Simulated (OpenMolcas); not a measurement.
# V⁴⁺ among point charges: CASSCF and CASPT2 levels and susceptibility

How does a field of 6 point charges split the states of V⁴⁺, and what χT follows?

The numbers are computed with OpenMolcas 26.06 (state-averaged CASSCF and CASPT2, spin-orbit coupling by RASSI with atomic mean-field integrals), except any that are marked as measured or tabulated.

## (1) The atom as given

| Item | Value |
| --- | --- |
| Species | V⁴⁺ (vanadium, Z = 23, 19 electrons) |
| Basis | ANO-RCC-VDZP [5s4p2d1f], 34 functions |
| Scalar Hamiltonian | DKH2, point nucleus |
| Inactive shells | 1s 2s 2p 3s 3p |
| Active space | 1 electron in 5 orbitals (3d) |
| Some configurations of this space | 3d |
| Orbitals | optimised for each spin and parity, averaged over all roots |

Outer shells as boxes (Hund's rule):

3d
```
3d [↑ ][  ][  ][  ][  ]
```

The ion sits among 6 point charges of -1.1 e arranged as a trigonal prism (D3h), 2 Å from the ion, with a polar angle of 50.1° against the regular 49.1°.

The work runs as a chain of OpenMolcas steps in one folder; each step below is one input file. Labels, J, g values, rates, χT and fits are worked out afterwards by a script from the matrices that RASSI stores.

## (2) Basis and integrals

File a.inp:

```
&GATEWAY
Coord
1

V 0.0 0.0 0.0
Basis=ANO-RCC-VDZP
Group=NoSym
NoMove
AngMom=0.0 0.0 0.0
AMFI
XField
6 Angstrom 0
1.533927 0.000000 1.283381 -1.100000
-0.766964 1.328420 1.283381 -1.100000
-0.766964 -1.328420 1.283381 -1.100000
1.533927 0.000000 -1.283381 -1.100000
-0.766964 1.328420 -1.283381 -1.100000
-0.766964 -1.328420 -1.283381 -1.100000
&SEWARD
```

Run with:

```console
$ OMP_NUM_THREADS=1 MOLCAS_MEM=1689 MOLCAS_PROJECT=a pymolcas a.inp > a.log
```

Standard output:

```text
Basis set label: V.ANO-RCC...5S4P2D1F.

      Electronic valence basis set:
      ------------------
      Associated Effective Charge  23.000000 au
      Associated Actual Charge     23.000000 au
      Nuclear Model: Point charge

      Shell  nPrim  nBasis  Cartesian Spherical Contaminant
         s      21       5        X
         p      15       4        X
         d      10       2                 X
         f       6       1                 X
                  Relativistic Douglas-Kroll-Hess integrals:
                    - DKH order of Hamiltonian: 2
                    - DKH order of Properties : 0
                  Atomic mean-field integrals
```

## (3) Reference wave functions, doublets, 5 roots

File a.inp:

```
&RASSCF
FileOrb=start.orb
Symmetry=1
Spin=2
nActEl=1 0 0
Inactive=9
Ras2=5
CIRoot=5 5 1
SDav=5
CIMx=300
Iter=120 100
PrWF=0.3
OrbListing=Nothing
MaxOrb=0
>>> COPY $Project.JobIph JOB001
```

start.orb holds the contracted functions of the basis, ordered by shell, or the orbitals of the step before.

Standard output:

```text
Wave function specifications:
      -----------------------------

      Number of closed shell electrons          18
      Number of electrons in active shells       1
      Max number of holes in RAS1 space          0
      Max nr of electrons in RAS3 space          0
      Number of inactive orbitals                9
      Number of active orbitals                  5
      Number of secondary orbitals              20
      Spin quantum number                      0.5
      State symmetry                             1
Orbital specifications:
      -----------------------

      Symmetry species                           1
                                                 a
      Frozen orbitals                            0
      Inactive orbitals                          9
      Active orbitals                            5
      RAS1 orbitals                              0
      RAS2 orbitals                              5
      RAS3 orbitals                              0
      Secondary orbitals                        20
      Deleted orbitals                           0
      Number of basis functions                 34
      Number of CSFs                             5
      Number of root(s) required                 5
      Iter CI   SX   CI       RASSCF       Energy    max ROT     max BLB   max BLB  Level Ln srch  Step   QN
          iter iter root      energy       change     param      element    value   shift minimum  type update
 Nr of preliminary CI iterations:   1
        1   1    7    0  -951.39698334    0.00E+00   3.43E-01*   9  22 1 -5.37E-01*  0.00   0.00    SX    NO
        2   1    6    0  -951.66747094   -2.70E-01* -5.17E-02    8  21 1  8.46E-02*  0.15   0.00    SX    NO
        3   1    6    0  -951.67168132   -4.21E-03* -1.74E-02    9  22 1 -9.83E-03*  0.11   0.00    SX    NO
        4   1    5    0  -951.67190865   -2.27E-04*  5.05E-03    8  21 1  3.34E-03*  0.12   0.00    SX    NO
        5   1    5    0  -951.67192655   -1.79E-05* -1.22E-03    9  22 1 -8.72E-04*  0.12   0.76    QN   YES
        6   1    4    0  -951.67192862   -2.07E-06*  5.73E-04    8  10 1 -9.15E-05   0.12   0.96    QN   YES
        7   1    4    0  -951.67192865   -3.44E-08* -2.55E-04    8  21 1  5.49E-05   0.12   0.63    QN   YES
        8   1    4    0  -951.67192867   -2.04E-08* -3.14E-05    8  10 1 -1.96E-05   0.12   1.00    QN   YES
        9   1    3    0  -951.67192868   -4.41E-10   9.26E-06    8  10 1 -6.89E-06   0.12   0.83    QN   YES
      Convergence after  9 iterations
       10   1    3    0  -951.67192868   -9.36E-11   9.26E-06    8  10 1 -1.49E-06   0.12   0.83    QN   YES
      Natural orbitals and occupation numbers for root  1
      sym 1:   0.000000  -0.000000   0.000000   0.000000   1.000000
      Natural orbitals and occupation numbers for root  2
      sym 1:   1.000000   0.000000   0.000000   0.000000   0.000000
      Natural orbitals and occupation numbers for root  3
      sym 1:  -0.000000   0.000000   1.000000   0.000000   0.000000
::    RASSCF root number  1 Total energy:   -951.67816304
::    RASSCF root number  2 Total energy:   -951.67816304
::    RASSCF root number  3 Total energy:   -951.67102044
::    RASSCF root number  4 Total energy:   -951.66614844
::    RASSCF root number  5 Total energy:   -951.66614842
```

## (4) RASSI: spin-orbit coupling between the states

File a.inp:

```
&RASSI
NrOfJobIphs=1 5
1 2 3 4 5
IphNames
JOB001
EJob
SpinOrbit
DIPRint=1.0
SOCoupling=1000.0
Subsets=2
Property=9
'ANGMOM' 1 'ANGMOM' 2 'ANGMOM' 3 'MLTPL  1' 1 'MLTPL  1' 2 'MLTPL  1' 3
'AMFI' 1 'AMFI' 2 'AMFI' 3
SOProperty=3
'ANGMOM' 1 'ANGMOM' 2 'ANGMOM' 3
```

Run with:

```console
$ OMP_NUM_THREADS=1 MOLCAS_MEM=1689 MOLCAS_PROJECT=a pymolcas a.inp > a.log
```

Standard output:

```text
SPIN-FREE ENERGIES:
  (Shifted by EMIN (a.u.) =       -951.6781630395)

 SF State       Relative EMIN(au)   Rel lowest level(eV)    D:o, cm**(-1)      L_eff

     1             0.0000000000        0.0000000000              0.0000         2.0
     2             0.0000000016        0.0000000447              0.0004         2.0
     3             0.0071425963        0.1943599473           1567.6187         2.0
     4             0.0120146022        0.3269339807           2636.9004         2.0
     5             0.0120146213        0.3269345020           2636.9046         2.0
     Dipole printing threshold changed to   1.00000000E+00

++ Dipole transition strengths (spin-free states):
   -----------------------------------------------
     for osc. strength at least  1.00000000E+00

  ( Max oscillator strength is only    4.6399930734572485E-008 )
--
Eigenvalues of complex Hamiltonian:
   -----------------------------------
  (Shifted by EMIN (a.u.) =       -951.6781630395)

 SO State       Relative EMIN(au)   Rel lowest level(eV)    D:o, cm**(-1)     J-value

     1            -0.0011608592        0.0000000000              0.0000         1.1
     2            -0.0011608592        0.0000000000              0.0000         1.1
     3             0.0010754197        0.0608522495            490.8065         1.2
     4             0.0010754197        0.0608522495            490.8065         1.2
     5             0.0067679074        0.2157527322           1740.1631         1.8
     6             0.0067679074        0.2157527322           1740.1631         1.8
     7             0.0118449662        0.3539065403           2854.4488         2.2
     8             0.0118449662        0.3539065403           2854.4488         2.2
     9             0.0126443873        0.3756598966           3029.9014         2.0
    10             0.0126443873        0.3756598966           3029.9014         2.0
Weights of the five most important spin-orbit-free states for each spin-orbit state.

 SO State  Total energy (au)           Spin-free states, spin, and weights
 -------------------------------------------------------------------------------------------------------
    1        -0.001161       1 0.5  0.4969    2 0.5  0.4969    4 0.5  0.0031    5 0.5  0.0031    3 0.5  0.0000
    2        -0.001161       1 0.5  0.4969    2 0.5  0.4969    4 0.5  0.0031    5 0.5  0.0031    3 0.5  0.0000
    3         0.001075       2 0.5  0.5000    1 0.5  0.5000    3 0.5  0.0000    5 0.5  0.0000    4 0.5  0.0000
    4         0.001075       2 0.5  0.5000    1 0.5  0.5000    3 0.5  0.0000    5 0.5  0.0000    4 0.5  0.0000
    5         0.006768       3 0.5  0.9262    4 0.5  0.0369    5 0.5  0.0369    1 0.5  0.0000    2 0.5  0.0000
    6         0.006768       3 0.5  0.9262    4 0.5  0.0369    5 0.5  0.0369    1 0.5  0.0000    2 0.5  0.0000
    7         0.011845       4 0.5  0.4631    5 0.5  0.4631    3 0.5  0.0738    1 0.5  0.0000    2 0.5  0.0000
    8         0.011845       4 0.5  0.4631    5 0.5  0.4631    3 0.5  0.0738    1 0.5  0.0000    2 0.5  0.0000
    9         0.012644       5 0.5  0.4969    4 0.5  0.4969    2 0.5  0.0031    1 0.5  0.0031    3 0.5  0.0000
   10         0.012644       5 0.5  0.4969    4 0.5  0.4969    2 0.5  0.0031    1 0.5  0.0031    3 0.5  0.0000
 -------------------------------------------------------------------------------------------------------
```

These steps took 1.4 s in all on 1 thread of Arm Neoverse V2, shared host.

States without spin-orbit coupling:

| state | degeneracy | E (cm-1) | free-ion L (%) |
| --- | --- | --- | --- |
| 2E | 2 | 0 | D (100) |
| 2A1 | 1 | 1568 | D (100) |
| 2E | 2 | 2637 | D (100) |

With spin-orbit coupling:

```json
{"E (cm-1)": "0.0", "Degeneracy": "2", "Label": "E3/2", "2S+1": "2", "g": "0.00 0.00 2.01"}
{"E (cm-1)": "490.8", "Degeneracy": "2", "Label": "E1/2", "2S+1": "2", "g": "0.00 0.00 6.00"}
{"E (cm-1)": "1740", "Degeneracy": "2", "Label": "E1/2", "2S+1": "2", "g": "0.57 0.57 1.85"}
{"E (cm-1)": "2854", "Degeneracy": "2", "Label": "E1/2", "2S+1": "2", "g": "0.15 1.43 1.43"}
{"E (cm-1)": "3030", "Degeneracy": "2", "Label": "E3/2", "2S+1": "2", "g": "0.00 0.00 3.99"}
```

Labels of spin-orbit levels are those of the rotation subgroup (D3 for D3h). Principal g values are given for doublets only; a zero marks a field direction without first-order Zeeman splitting.

Powder χT (cm³ K/mol): 0.13 at 2 K, 0.13 at 5 K, 0.13 at 10 K, 0.14 at 20 K, 0.16 at 50 K, 0.20 at 100 K, 0.24 at 150 K, 0.29 at 200 K, 0.34 at 250 K, 0.40 at 300 K.

## (5) CASPT2: IPEA 0.25, imaginary shift 0.1 (closed shells correlated: 3s 3p)

File a.inp:

```
>>> COPY JOB001 $Project.JobIph
&CASPT2
Multistate=5 1 2 3 4 5
NoMult
Frozen=5
IPEA=0.25
Imaginary=0.1
MaxIter=60
WThr=0.0 0.3 0.05
PrWF=0.5
NoMix
```

Standard output:

```text
Orbital specifications:
      -----------------------

      Symmetry species                           1
                                                 a
      Frozen orbitals                            5
      Inactive orbitals                          4
      Active orbitals                            5
      Secondary orbitals                        20
      Deleted orbitals                           0
      Number of basis functions                 34
Type of calculation                        SS-CASPT2
      Fock operator                              state-specific
      IPEA shift                                 0.25
      Real shift                                 0.00
      Imaginary shift                            0.10
      The input orbitals will be transformed to quasi-canonical
Reference energy:        -951.6781630395
      E2 (Non-variational):      -0.1936227502
      Shift correction:          -0.0000670595
      E2 (Variational):          -0.1936898097
      Total energy:            -951.8718528492
      Residual norm:              0.0000002721
      Reference weight:           0.96618
      Contributions to the CASPT2 correlation energy
      Active & Virtual Only:         -0.0000000000
      One Inactive Excited:          -0.0369379106
      Two Inactive Excited:          -0.1566848396
Reference energy:        -951.6781630379
      E2 (Non-variational):      -0.1931912854
      Shift correction:          -0.0000665478
      E2 (Variational):          -0.1932578331
      Total energy:            -951.8714208711
      Residual norm:              0.0000002678
      Reference weight:           0.96634
      Contributions to the CASPT2 correlation energy
      Active & Virtual Only:         -0.0000000000
      One Inactive Excited:          -0.0365197251
      Two Inactive Excited:          -0.1566715603
::    CASPT2 Root  1     Total energy:   -951.87185285
::    CASPT2 Root  2     Total energy:   -951.87142087
::    CASPT2 Root  3     Total energy:   -951.86440638
::    CASPT2 Root  4     Total energy:   -951.85930314
::    CASPT2 Root  5     Total energy:   -951.85930317
```

Time for this run: 0.41 s (1 thread of Arm Neoverse V2, shared host).

SS-CASPT2: lowest energy less the reference's lowest, -0.1935 hartree; reference weights 0.966.

States without spin-orbit coupling:

| state | degeneracy | E (cm-1) | free-ion L (%) |
| --- | --- | --- | --- |
| 2E | 2 | 0 | D (100) |
| 2A1 | 1 | 1587 | D (100) |
| 2E | 2 | 2707 | D (100) |

With spin-orbit coupling:

| E (cm-1) | Degeneracy | Label | 2S+1 | g |
| --- | --- | --- | --- | --- |
| 0 | 2 | E3/2 | 2 | 0.00 0.00 2.01 |
| 490 | 2 | E1/2 | 2 | 0.00 0.00 6.00 |
| 1760 | 2 | E1/2 | 2 | 0.63 0.63 1.87 |
| 2920 | 2 | E1/2 | 2 | 0.13 1.37 1.37 |
| 3100 | 2 | E3/2 | 2 | 0.00 0.00 3.99 |

Powder χT (cm³ K/mol): 0.13 at 2 K, 0.13 at 5 K, 0.13 at 10 K, 0.14 at 20 K, 0.16 at 50 K, 0.20 at 100 K, 0.24 at 150 K, 0.29 at 200 K, 0.34 at 250 K, 0.40 at 300 K.

## (6) The methods side by side

A. CASSCF
B. SS-CASPT2, IPEA 0.25, imaginary shift 0.1 (closed shells correlated: 3s 3p)

| method | ground state | first state of that spin (cm-1) | first gap with spin-orbit (cm-1) | χT at 300 K |
| --- | --- | --- | --- | --- |
| A | 2E | 2A1 1568 | 490.8 | 0.40 |
| B | 2E | 2A1 1587 | 490.4 | 0.40 |

## (7) Results

```
                                            quantity                                                                        value
                                              method  SS-CASPT2, IPEA 0.25, imaginary shift 0.1 (closed shells correlated: 3s 3p)
                              spin-free ground state                                               2E, 2-fold in its orbital part
first state of the same spin within the active space                                                             2A1 at 1590 cm⁻¹
                                        lowest level                                            2-fold E3/2, g = 0.00, 0.00, 2.01
                                          next level                                                                   490.4 cm⁻¹
                                         χT at 300 K                                                               0.40 cm³ K/mol
                           effective moment at 300 K                                                                      1.78 μB
```

Cost by method:

| method | time of its own steps | time with the reference |
| --- | --- | --- |
| A. CASSCF | 1.4 s | 1.4 s |
| B. SS-CASPT2, IPEA 0.25, imaginary shift 0.1, +3s 3p | 0.41 s | 1.8 s |

Times are of one thread on a shared host.

The spin-free ground state (2E) comes to 100 % from free-ion D terms and keeps the highest spin of the shell. χT at 300 K is 0.40, against 0.38 cm³ K/mol for the spin alone; near agreement at one temperature doesn't show that the orbital moment is quenched. CASPT2 does not keep the components of a term degenerate, and the means are used. The field of point charges can differ much from that of real complexes. Point charges carry no covalency, so the field is a model and not that of real ligands.
